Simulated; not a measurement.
# BaV2: which structure is lowest, part 3 of 3

Aim: relax 2 candidate structures of BaV2 by the same steps and rank them by energy.

DFT PBE, scalar-relativistic, plane waves, PAW.

## (7) Full relaxation (candidate B)

input.yaml reads:

```yaml
crystal:
  lattice:
    - [0.0, 4.0002806021, 4.0002806021]
    - [4.0002806021, 0.0, 4.0002806021]
    - [4.0002806021, 4.0002806021, 0.0]
  atoms:
    - { symbol: Ba, position: [0.0, 0.0, 0.0] }
    - { symbol: Ba, position: [0.25, 0.25, 0.25] }
    - { symbol: V, position: [0.625, 0.625, 0.625] }
    - { symbol: V, position: [0.125, 0.625, 0.625] }
    - { symbol: V, position: [0.625, 0.625, 0.125] }
    - { symbol: V, position: [0.625, 0.125, 0.625] }
basis:
  ecutwfc: 420
kpoints:
  mp_grid: { grid: [8, 8, 8] }
hamiltonian:
  xc: pbe
scf:
  occupations: { method: gaussian, width: 0.1 }
output:
  forces: true
  stress: true
  eigenvalues: true
relax:
  adjacent_minimum: "off"
  f_tol: 0.01
  max_steps: 80
  cell: { stress_tol: 0.05 }
```

Run with:

```bash
dft run input.yaml --threads 1 --pin off --max-ram 2560MiB --backend cpu --events-out ev --progress --plain --runs-dir out
```

The program printed:

```text
Warning: RAYON_NUM_THREADS=1 ignored (pool sized by the plan → 1); use --threads N
Engine: dft, aarch64-unknown-linux-gnu
Pseudopotentials: kind: paw
Pseudopotential: Ba, paw, valence charge 10, recommended cutoff 420 eV (normal), Ba.paw
Pseudopotential: V, paw, valence charge 13, recommended cutoff 420 eV (normal), V.paw
Functional definition: PBE
  parameter kappa = 0.804
  parameter beta = 0.06672455060314922
  exchange = pbe_x(kappa = kappa, mu = beta*pi^2/3)
  correlation = pbe_c(beta = beta)
Crystal: 6 atoms, lattice volume = 128.027 Å³
Basis set: ecut = 420 eV, 2445 PW (Γ), exchange–correlation on 80×80×80 points (8 copies of the dense FFT grid, shifted against one another)
Bands: 44, of which v1, the nominal top of the filled ones, is band 36 counted from 1 (35 counted from 0)
Symmetry: 48 space group operations
Space group: Fd-3m (ITA 227), of the structure as read, at distance tolerance 5.0e-5 Å
k-points: 29 of 512
Non-local potential: Ba, projectors of the file, l = 0: 3, l = 1: 2, l = 2: 2, l = 3: 2
Non-local potential: V, projectors of the file, l = 0: 3, l = 1: 2, l = 2: 3, l = 3: 1
PAW form: soft (Blöchl's): semilocal exchange-correlation on the pseudo side does not see the compensation charge
PAW one-centre angular grid: Ba, 194 points (default); XC on 64 Gauss nodes
PAW one-centre angular grid: V, 590 points (default); XC on 64 Gauss nodes
Initial density: superposition of atomic densities (neutral atoms: chi_scale 0, normalization atom), corrected by the library's trained network
Initial wavefunctions: pseudopotential atomic-orbital guess
Functional: x = pbe(κ = 0.804, μ = 0.2195149727645171), c = pbe(β = 0.06672455060314922)
SCF iter   1: F=—  HF=-23542.228698 eV  |F-HF|=—  |Δ(HF+E_count)|=         —  Δρ=4.72e-3  dr2=1.68e-2  ethr=1.77e-3  ⟨swp⟩=6.9  Hψ=5296  notcnv=0
preconditioner: auto → Kerker (q_TF=auto, 2.479 Å⁻¹)  [metal: Δε(μ)=0.002 eV  Ē_g=5.633 eV  σ=0.100 eV  W_gap=0.01  n_scr=26 (ndim 8)  ℏωp=19.7 eV  f_vac=0.000  D(μ)=12.42/eV (n_scr^D=168)]
SCF iter   2: F=—  HF=-23542.227484 eV  |F-HF|=—  |Δ(HF+E_count)|=   1.21e-3  Δρ=2.42e-3  dr2=8.19e-3  ethr=2.33e-5  ⟨swp⟩=2.0  Hψ=2483  notcnv=0
SCF iter   3: F=—  HF=-23542.226756 eV  |F-HF|=—  |Δ(HF+E_count)|=   7.28e-4  Δρ=9.42e-4  dr2=9.91e-4  ethr=1.14e-5  ⟨swp⟩=2.0  Hψ=1488  notcnv=0
SCF iter   4: F=—  HF=-23542.226641 eV  |F-HF|=—  |Δ(HF+E_count)|=   1.15e-4  Δρ=2.13e-4  dr2=5.55e-5  ethr=1.38e-6  ⟨swp⟩=2.4  Hψ=2150  notcnv=0
SCF iter   5: F=—  HF=-23542.226630 eV  |F-HF|=—  |Δ(HF+E_count)|=   1.08e-5  Δρ=7.29e-5  dr2=6.05e-6  ethr=7.71e-8  ⟨swp⟩=2.0  Hψ=2287  notcnv=0
SCF iter   6: F=—  HF=-23542.226630 eV  |F-HF|=—  |Δ(HF+E_count)|=   7.58e-8  Δρ=1.73e-5  dr2=5.55e-7  ethr=8.41e-9  ⟨swp⟩=2.0  Hψ=2034  notcnv=0
SCF iter   7: F=-23542.226630 eV  HF=-23542.226630 eV  |F-HF|=6.91e-11  |Δ(HF+E_count)|=   7.20e-8  Δρ=2.92e-6  dr2=7.86e-9  ethr=1.39e-10  ⟨swp⟩=9.0  Hψ=6304  notcnv=0
SCF 1 converged in 7 iterations: F = -23542.226630 eV  dr2 = 7.86e-9
relax step   1: F+E_penalty+E_count = -23542.22663012 eV  Δ(F+E_penalty+E_count) = +0.000e0 eV  max|allowed force component| = 2.409e-18 eV/Å  Δτ_max = 0.0000 Å  P = -1.201 GPa  Ω = 128.027 Å³  (7 SCF iters, dr2 threshold 1.00e-7 eV, accepted)
Crystal: 6 atoms, lattice volume = 124.766 Å³
Basis set: ecut = 420 eV, 2421 PW (Γ), exchange–correlation on 80×80×80 points (8 copies of the dense FFT grid, shifted against one another)
Initial density: handed on by an earlier stage of this run
Initial wavefunctions: those handed on with the density
iter 1 solved again at ethr=1.49e-5 eV; its pass at ethr=3.10e-3 eV (dr2=1.07e-2 eV) is discarded
SCF iter   1: F=—  HF=-23542.239652 eV  |F-HF|=—  |Δ(HF+E_count)|=         —  Δρ=2.74e-3  dr2=1.07e-2  ethr=1.49e-5  ⟨swp⟩=2.0  Hψ=6111  notcnv=0
preconditioner: auto → Kerker (q_TF=auto, 2.489 Å⁻¹)  [metal: Δε(μ)=0.004 eV  Ē_g=5.689 eV  σ=0.100 eV  W_gap=0.02  n_scr=26 (ndim 8)  ℏωp=19.9 eV  f_vac=0.000  D(μ)=11.29/eV (n_scr^D=136)]
SCF iter   2: F=—  HF=-23542.237740 eV  |F-HF|=—  |Δ(HF+E_count)|=   1.91e-3  Δρ=9.37e-4  dr2=1.20e-3  ethr=1.48e-5  ⟨swp⟩=2.0  Hψ=1599  notcnv=0
SCF iter   3: F=—  HF=-23542.237464 eV  |F-HF|=—  |Δ(HF+E_count)|=   2.76e-4  Δρ=4.01e-4  dr2=2.40e-4  ethr=1.67e-6  ⟨swp⟩=2.8  Hψ=2039  notcnv=0
SCF iter   4: F=—  HF=-23542.237404 eV  |F-HF|=—  |Δ(HF+E_count)|=   6.02e-5  Δρ=6.30e-5  dr2=3.92e-6  ethr=3.34e-7  ⟨swp⟩=2.0  Hψ=2042  notcnv=0
SCF iter   5: F=—  HF=-23542.237405 eV  |F-HF|=—  |Δ(HF+E_count)|=   9.13e-7  Δρ=3.04e-5  dr2=1.43e-6  ethr=5.45e-9  ⟨swp⟩=2.0  Hψ=2337  notcnv=0
SCF iter   6: F=-23542.237405 eV  HF=-23542.237405 eV  |F-HF|=8.68e-9  |Δ(HF+E_count)|=   3.93e-8  Δρ=6.13e-6  dr2=3.34e-8  ethr=8.33e-10  ⟨swp⟩=6.0  Hψ=5359  notcnv=0
the search or the solves at the SCF's close seem to have found levels that the self-consistency loop had missed (the run counts 1). By its estimate they hold under 1e-12 electrons; where the run keeps them, the occupations were computed again with them
SCF 2 converged in 6 iterations: F = -23542.237405 eV  dr2 = 3.34e-8
relax step   2: F+E_penalty+E_count = -23542.23740458 eV  Δ(F+E_penalty+E_count) = -1.077e-2 eV  max|allowed force component| = 9.155e-18 eV/Å  Δτ_max = 0.0000 Å  P = +0.228 GPa  Ω = 124.766 Å³  energy of the carried Pulay correction = +5.306e-4 eV  (6 SCF iters, dr2 threshold 6.00e-7 eV, accepted)
Crystal: 6 atoms, lattice volume = 125.275 Å³
iter 1 solved again at ethr=2.01e-7 eV; its pass at ethr=3.10e-3 eV (dr2=1.45e-4 eV) is discarded
SCF iter   1: F=—  HF=-23542.237725 eV  |F-HF|=—  |Δ(HF+E_count)|=         —  Δρ=4.34e-4  dr2=2.66e-4  ethr=2.01e-7  ⟨swp⟩=2.0  Hψ=5935  notcnv=0
eigensolver tolerance schedule calibrated: the retry pair's looser diagonalisation under-reported the residual by θ = 0.46 (0.11/decade); ethr = c·dr2/N_el runs at the constant in force after the calibration composes with the one it found (an armed cap, an earlier calibration), c = 8.4e-2
preconditioner: auto → Kerker (q_TF=auto, 2.488 Å⁻¹)  [metal: Δε(μ)=0.002 eV  Ē_g=5.677 eV  σ=0.100 eV  W_gap=0.01  n_scr=26 (ndim 8)  ℏωp=19.9 eV  f_vac=0.000  D(μ)=11.43/eV (n_scr^D=136)]
SCF iter   2: F=—  HF=-23542.237683 eV  |F-HF|=—  |Δ(HF+E_count)|=   4.23e-5  Δρ=1.48e-4  dr2=3.03e-5  ethr=2.01e-7  ⟨swp⟩=2.0  Hψ=1622  notcnv=0
SCF iter   3: F=—  HF=-23542.237670 eV  |F-HF|=—  |Δ(HF+E_count)|=   1.28e-5  Δρ=6.64e-5  dr2=6.92e-6  ethr=3.54e-8  ⟨swp⟩=2.7  Hψ=2221  notcnv=0
SCF iter   4: F=—  HF=-23542.237668 eV  |F-HF|=—  |Δ(HF+E_count)|=   1.97e-6  Δρ=1.27e-5  dr2=1.65e-7  ethr=8.10e-9  ⟨swp⟩=2.0  Hψ=2043  notcnv=0
iter 5 did not close the SCF: its close was put off for the readings that it lacked (scf_convergence_deferred on its scf_iter line)
SCF iter   5: F=-23542.237668 eV  HF=-23542.237668 eV  |F-HF|=3.04e-8  |Δ(HF+E_count)|=   2.54e-8  Δρ=5.50e-6  dr2=4.56e-8  ethr=1.93e-10  ⟨swp⟩=2.0  Hψ=2336  notcnv=0
SCF iter   6: F=-23542.237668 eV  HF=-23542.237668 eV  |F-HF|=1.12e-9  |Δ(HF+E_count)|=   1.83e-9  Δρ=1.39e-6  dr2=1.96e-9  ethr=5.34e-11  ⟨swp⟩=3.0  Hψ=4395  notcnv=0
the search or the solves at the SCF's close seem to have found levels that the self-consistency loop had missed (the run counts 1). By its estimate they hold under 1e-12 electrons; where the run keeps them, the occupations were computed again with them
SCF 3 converged in 6 iterations: F = -23542.237668 eV  dr2 = 1.96e-9
relax step   3: F+E_penalty+E_count = -23542.23766848 eV  Δ(F+E_penalty+E_count) = -2.639e-4 eV  max|allowed force component| = 5.011e-18 eV/Å  Δτ_max = 0.0000 Å  P = -0.009 GPa  Ω = 125.275 Å³  energy of the carried Pulay correction = +4.469e-4 eV  (6 SCF iters, dr2 threshold 1.30e-7 eV, accepted)
Initial wavefunctions: pseudopotential atomic-orbital guess (no wavefunctions were taken with the density)
iter 1 solved again at ethr=7.21e-7 eV; its pass at ethr=3.10e-3 eV (dr2=5.19e-4 eV) is discarded
SCF iter   1: F=—  HF=-23542.237226 eV  |F-HF|=—  |Δ(HF+E_count)|=         —  Δρ=2.71e-5  dr2=1.12e-7  ethr=7.21e-7  ⟨swp⟩=3.1  Hψ=8926  notcnv=0
eigensolver tolerance schedule: the retry pair's looser diagonalisation over-reported the residual by 4621.30 of it (diagonalisation noise at an unbounded share of the residual, at the tolerance the schedule requests for it); recorded, not acted on — ethr = c·dr2/N_el stays at c = 1.0e-1
preconditioner: auto → Kerker (q_TF=auto, 2.488 Å⁻¹)  [metal: Δε(μ)=0.003 eV  Ē_g=5.678 eV  σ=0.100 eV  W_gap=0.02  n_scr=26 (ndim 8)  ℏωp=19.9 eV  f_vac=0.000  D(μ)=11.43/eV (n_scr^D=136)]
SCF iter   2: F=—  HF=-23542.237230 eV  |F-HF|=—  |Δ(HF+E_count)|=   4.62e-6  Δρ=1.44e-5  dr2=5.63e-8  ethr=1.56e-10  ⟨swp⟩=3.5  Hψ=3265  notcnv=0
SCF iter   3: F=—  HF=-23542.237230 eV  |F-HF|=—  |Δ(HF+E_count)|=   3.63e-8  Δρ=3.66e-6  dr2=2.07e-9  ethr=7.82e-11  ⟨swp⟩=2.1  Hψ=1704  notcnv=0
SCF iter   4: F=—  HF=-23542.237230 eV  |F-HF|=—  |Δ(HF+E_count)|=   2.96e-9  Δρ=6.78e-7  dr2=5.78e-10  ethr=2.87e-12  ⟨swp⟩=2.0  Hψ=2322  notcnv=0
iter 5 did not close the SCF: its close was put off for the readings that it lacked (scf_convergence_deferred on its scf_iter line)
SCF iter   5: F=-23542.237230 eV  HF=-23542.237230 eV  |F-HF|=7.28e-12  |Δ(HF+E_count)|=  7.64e-11  Δρ=1.11e-7  dr2=1.57e-11  ethr=1.00e-12  ⟨swp⟩=2.0  Hψ=1601  notcnv=0
SCF iter   6: F=-23542.237230 eV  HF=-23542.237230 eV  |F-HF|=0.00e0  |Δ(HF+E_count)|=  7.28e-12  Δρ=2.89e-8  dr2=4.79e-13  ethr=1.00e-12  ⟨swp⟩=4.3  Hψ=5036  notcnv=0
SCF 4 converged in 6 iterations: F = -23542.237230 eV  dr2 = 4.79e-13
relax step   4: F+E_penalty+E_count = -23542.23723038 eV  Δ(F+E_penalty+E_count) = +4.381e-4 eV  max|allowed force component| = 5.011e-18 eV/Å  Δτ_max = 0.0000 Å  P = -0.009 GPa  Ω = 125.275 Å³  stress off target by 8.58e-3 GPa  SCF on the basis re-selected at this cell (its energy is not comparable with the rows above)  (6 SCF iters)
basis re-selected at this cell: Δ(F+E_penalty+E_count) = +4.381e-4 eV, ΔP = -0.000 GPa vs the last step (what re-selecting the basis moved, of the pressure what is left beyond the Pulay correction that the steps carried, after the strain that the cell walked since its last selection, with what the two solves' SCF thresholds leave and, on support functions, any second-order correction that the steps lacked; it is no measure of the basis error at this ecutwfc). This SCF's stress stands 8.58e-3 GPa from its target on what of the cell is left free (relax.cell.stress_tol is 5.00e-2 GPa) and its largest allowed force component is 5.01e-18 eV/Å (relax.f_tol is 1.00e-2 eV/Å): within both
SCF converged after 6 iterations
Free energy (F): -23542.237230 eV
Harris-Foulkes:  -23542.237230 eV  (|F-HF|=0.00e0)
Internal energy: -23542.180074 eV  (E = F + TS)
E sigma→0 (E₀):  -23542.208652 eV
Entropy (-TS):   -0.057156 eV (-9.526 meV/atom)
Fermi energy:    13.272483 eV
--- Per-component energies (eV) ---
  E_band       = -738.290078
  E_kinetic    = 1681.565253
  E_local      = -5388.195679  (includes V_loc(G=0)·N_el)
  E_nonlocal   = -55.230897
  E_hartree    = 2410.532812
  E_xc         = -854.852521
  E_vxc        = -929.246329  (∫ρ·V_xc dr)
  E_paw        = -14906.929240  (= ΣΔE_a)
  E_vpaw       = -868.249172  (= ΣTr[D̂ρ^β])
  E_aug_tail   = 0.001090  (compensation charges beyond the density's cutoff)
  E_ewald      = -6429.070892
  E_smearing   = -0.057156  (= −TS)
  E_closure    = -0.000000  (closes the sum)
  Σ components = -23542.237230   (vs F -23542.237230, Δ=0.00e0)
--- Forces (eV/Å), atoms counted from 1 ---
  atom   1  Ba    -0.00000000     0.00000000     0.00000000
  atom   2  Ba     0.00000000    -0.00000000    -0.00000000
  atom   3  V      0.00000000    -0.00000000     0.00000000
  atom   4  V      0.00000000     0.00000000     0.00000000
  atom   5  V      0.00000000    -0.00000000     0.00000000
  atom   6  V      0.00000000     0.00000000     0.00000000
  max |Σ_I F_I| component: 4.63e-18 eV/Å
--- Stress (GPa, compression-positive) ---
       -0.008583       0.000000       0.000000
        0.000000      -0.008583       0.000000
        0.000000       0.000000      -0.008583
  P = ⅓ Tr σ = -0.0086 GPa (-0.086 kbar)
--- Band table (eV; the first three rows and the last of 29) ---
  k-point 0: bands = ["-50.5271", "-50.4599", "-50.4599", "-50.4599", "-24.5289", "-24.4876", "-24.4876", "-24.4876", "-24.4577", "-24.4577", "-24.2945", "-24.2945", "-24.2945", "-24.0728", "-24.0728", "-24.0728", "-13.8023", "-13.2449", "0.3870", "0.3870", "0.3870", "1.3971", "1.3971", "1.3971", "8.5538", "11.3054", "11.3054", "11.3054", "11.4980", "12.6249", "12.6249", "13.1619", "13.1619", "13.1619", "13.2690", "13.2690", "14.6471", "14.6471", "14.6471", "14.6694", "14.6694", "14.6694", "14.7627", "14.7640"]
  k-point 1: bands = ["-50.5252", "-50.4618", "-50.4599", "-50.4599", "-24.5185", "-24.4838", "-24.4832", "-24.4832", "-24.4549", "-24.4549", "-24.3002", "-24.3002", "-24.2945", "-24.0880", "-24.0746", "-24.0746", "-13.7862", "-13.2617", "0.3682", "0.3682", "0.3846", "1.3853", "1.4224", "1.4224", "8.7379", "11.3071", "11.3071", "11.3674", "11.5885", "12.6505", "12.6505", "12.8863", "12.8863", "12.9831", "13.6110", "13.6110", "14.4348", "14.4679", "14.4679", "14.4932", "14.6500", "14.7070", "14.7070", "14.8067"]
  k-point 2: bands = ["-50.5201", "-50.4670", "-50.4599", "-50.4599", "-24.5038", "-24.4758", "-24.4758", "-24.4586", "-24.4419", "-24.4419", "-24.3169", "-24.3169", "-24.2944", "-24.1301", "-24.0788", "-24.0788", "-13.7428", "-13.3067", "0.3268", "0.3268", "0.3487", "1.4007", "1.4794", "1.4794", "9.2166", "11.3327", "11.3327", "11.3858", "11.9360", "12.5457", "12.6946", "12.6946", "12.7857", "12.7857", "13.7172", "13.7172", "13.7280", "14.0483", "14.1136", "14.1136", "14.6043", "14.7104", "14.7104", "14.8717"]
  k-point 28: bands = ["-50.4936", "-50.4936", "-50.4599", "-50.4599", "-24.4558", "-24.4558", "-24.4392", "-24.4392", "-24.3820", "-24.3820", "-24.3495", "-24.3495", "-24.2825", "-24.2825", "-24.1016", "-24.1016", "-13.5264", "-13.5264", "0.0767", "0.0767", "0.8947", "0.8947", "1.7485", "1.7485", "10.6053", "10.6053", "12.0619", "12.0619", "12.2448", "12.2448", "12.5473", "12.5473", "12.9549", "12.9549", "12.9745", "12.9745", "13.4798", "13.4798", "13.5349", "13.5349", "14.2175", "14.2175", "14.5579", "14.5579"]
--- Relaxed structure (3 steps of the walk, 3 accepted, 1 SCFs on fresh bases) ---
  F+E_penalty+E_count = -23542.23723038 eV   max|allowed force component| = 5.011e-18 eV/Å   (the final SCF, on the basis selected at the relaxed cell)
  cell:  # Å, volume = 125.2753 Å³
    - [6.114446439474706e-34, 3.971414150337733, 3.971414150337733]
    - [3.971414150337733, 9.171669659212062e-34, 3.971414150337733]
    - [3.971414150337733, 3.971414150337733, -4.0762976263164716e-34]
  atoms:
    - { symbol: Ba, position: [5.644589122725105e-35, -6.407300841297863e-35, -6.344612206894623e-36] }
    - { symbol: Ba, position: [0.25, 0.25, 0.25] }
    - { symbol: V, position: [0.6249999999999999, 0.6249999999999999, 0.6249999999999999] }
    - { symbol: V, position: [0.125, 0.6249999999999999, 0.6249999999999998] }
    - { symbol: V, position: [0.6249999999999999, 0.6249999999999999, 0.125] }
    - { symbol: V, position: [0.6249999999999999, 0.125, 0.6249999999999998] }
```

It took 38 s on 1 thread of Arm Neoverse V2, shared host; peak memory 0.47 GiB.

Relaxation path:

```
step  E - E(step 1) (eV/cell)  largest force component (eV/Å)  pressure (GPa)  volume (Å³)
   1                   0.0000                          0.0000           -1.20       128.03
   2                  -0.0108                          0.0000            0.23       124.77
   3                  -0.0110                          0.0000           -0.01       125.28
   4                  -0.0106                          0.0000           -0.01       125.28
```

Step 1 is the start. Step 4 repeats the geometry before it on a plane-wave basis chosen anew for that cell, so its energy need not be comparable with the rows above.

Lengths and angles in the start's conventional setting:

|  | before | after | change |
| --- | --- | --- | --- |
| a (Å) | 8.001 | 7.943 | -0.7 % |
| b (Å) | 8.001 | 7.943 | -0.7 % |
| c (Å) | 8.001 | 7.943 | -0.7 % |
| volume (Å³/atom) | 21.34 | 20.88 | -2.1 % |
| shortest distance (Å) | 2.829 | 2.808 | -0.7 % |
| space group (0.01 Å) | Fd-3m | Fd-3m | same |

The run keeps the 48 symmetry operations of the start, so it could not have lowered the symmetry.

## (8) What came out

This closing draws on all 3 parts.

Formation energies count from the elements, computed with the same settings in runs not shown here.

```
candidate                                    start  space group at the end  atoms  volume (Å³/atom)  energy above the lowest (meV/atom)  gap on the mesh (eV)  formation energy (eV/atom)  largest moment (μB)
        B  cubic Laves (C15) type (Fd-3m, No. 227)                   Fd-3m      6             20.88                                 0.0                  0.00                      +1.086                 0.00
        A              AlB2 type (P6/mmm, No. 191)                  P6/mmm      3             25.82                               154.3                  0.00                      +1.240                 0.59
```

What this shows: The lowest is B, in Fd-3m; A follows 154 meV/atom higher. The ranking holds among these candidates alone. The lowest formation energy here, +1.09 eV/atom, is positive, so the elements lie lower than the structures tried; another structure of the compound can lie lower.
